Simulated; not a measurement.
CH₆S₃Si, SMILES C[Si](S)(S)S, vertical energies of changing the electron count

With the DFT code, driven from Python.

Run as a notebook:

**Cell 1**
```python
import dft as az
from ase import Atoms
```

**Cell 2**
```python
def single_point(molecule, charge=0, unpaired=0):
    calc = molecule.calculation().basis(gaussian='def2-SVPD').functional('cam_b3lyp')
    if charge:
        calc = calc.charge(charge)
    if unpaired:
        calc = calc.spin('collinear', total=unpaired)
    report = calc.run(threads=1, pin='off').report
    if report['published_state_doubts']:
        print('  doubts:', report['published_state_doubts'])
    return report['free_energy_ev']
```

**Cell 3**
```python
atoms = Atoms(['C', 'Si', 'S', 'S', 'S', 'H', 'H', 'H', 'H', 'H', 'H'], positions=[
    (-1.3676, 0.4996, 0.177),
    (0.2874, -0.0467, -0.1606),
    (0.8989, -1.348, 1.3873),
    (1.722, 1.6079, -0.2537),
    (0.3837, -1.1182, -2.0205),
    (-2.126, -0.2716, 0.2186),
    (-1.4547, 1.0921, 1.1163),
    (-1.7283, 1.2361, -0.6294),
    (1.0233, -0.3946, 2.3963),
    (2.7027, 0.8892, -0.6569),
    (-0.2761, -2.2028, -1.5539),
])
mol = az.Crystal.molecule_from_ase(atoms)
```

**Cell 4**
```python
# total-energy differences at one geometry
parent = single_point(mol, 0, 0)
cation = single_point(mol, 1, 1)
print(f'E(N)   = {parent:.5f} eV')
print(f'E(N-1) = {cation:.5f} eV  (1 unpaired)')
print(f'vertical ionisation energy {cation - parent:.3f} eV')
anion = single_point(mol, -1, 1)
print(f'E(N+1) = {anion:.5f} eV  (1 unpaired)')
print(f'vertical electron affinity {parent - anion:.3f} eV' + ('' if anion < parent else ' (unbound in this basis)'))
print(f'fundamental gap IP - EA = {cation + anion - 2 * parent:.3f} eV')
```
Output:
```text
E(N)   = -41508.47472 eV
E(N-1) = -41499.12261 eV  (1 unpaired)
vertical ionisation energy 9.352 eV
E(N+1) = -41507.49983 eV  (1 unpaired)
vertical electron affinity -0.975 eV (unbound in this basis)
fundamental gap IP - EA = 10.327 eV
```

At this unrelaxed geometry removing an electron costs 9.35 eV and an added one is unbound in this basis (by 0.97 eV).

What to keep in mind:
- Total energies depend on the basis set; only differences at equal settings carry meaning.
- The geometry is a force-field or estimated start, not a minimum of this method, and the basis set is short of its limit. All parts are taken at fixed geometry, without zero-point energy. At an unrelaxed start these energies can be a whole eV from those at the minimum, and a small affinity can change sign.
- A negative electron affinity means that the anion is unbound here; its size hangs on the basis and tends to about zero as the basis grows, and so does its part in any gap built on it.
- Timing: 120 s on 1 thread of Arm Neoverse V2, on a shared host, peak memory 1.1 GiB.
